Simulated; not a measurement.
# YAu2: the cost of one run

Program: an electronic-structure code. Level of theory: DFT PBE, scalar-relativistic, plane waves, PAW. These are calculated values, not measurements.

## (1) The structure to begin with

It takes space group P4/mmm (No. 123, tetragonal). Conventional cell: a = 4.359 Å, b = 4.359 Å, c = 4.359 Å, α = 90.00°, β = 90.00°, γ = 90.00°. Y (site symmetry 4/mmm) has 8 Au at 3.08 Å as nearest neighbours. Au (site symmetry mmm) has 4 Y at 3.08 Å and 4 Au at 3.08 Å as nearest neighbours.

Structure file:

```cif
data_structure
_symmetry_space_group_name_H-M 'P4/mmm'
_symmetry_Int_Tables_number 123
_cell_length_a 4.3588
_cell_length_b 4.3588
_cell_length_c 4.3588
_cell_angle_alpha 90.000
_cell_angle_beta 90.000
_cell_angle_gamma 90.000
_cell_volume 82.81
loop_
_atom_site_label
_atom_site_type_symbol
_atom_site_symmetry_multiplicity
_atom_site_Wyckoff_symbol
_atom_site_fract_x
_atom_site_fract_y
_atom_site_fract_z
_atom_site_occupancy
Y1 Y 1 a 0.00000 0.00000 0.00000 1
Au1 Au 2 e 0.00000 0.50000 0.50000 1
```

Recipe of the guess: ordered superstructure of fcc with vacancies (P4/mmm, No. 123). Lengths come from tabulated atomic sizes and are only a guess.

## (2) A first look at the guess

input.yaml

```yaml
crystal:
  lattice:
    - [4.35878124, 0.0, 0.0]
    - [0.0, 4.35878124, 0.0]
    - [0.0, 0.0, 4.35878124]
  atoms:
    - { symbol: "Y", position: [0.0, 0.0, 0.0] }
    - { symbol: Au, position: [0.0, 0.5, 0.5] }
    - { symbol: Au, position: [0.5, 0.0, 0.5] }
basis:
  ecutwfc: 420
kpoints:
  mp_grid: { grid: [4, 4, 4] }
hamiltonian:
  xc: pbe
scf:
  occupations: { method: gaussian, width: 0.1 }
  lower_state_search: "off"
output:
  forces: true
  stress: true
  eigenvalues: true
```

Started as:

```console
$ dft run input.yaml --threads 1 --pin off --max-ram 2048MiB --backend cpu --events-out ev --progress --plain --runs-dir out
```

What time and memory should one allow on 1 thread of Intel Xeon 6975P-C (Granite Rapids), shared host?

About 1.1 s, with a peak of 0.38 GiB.
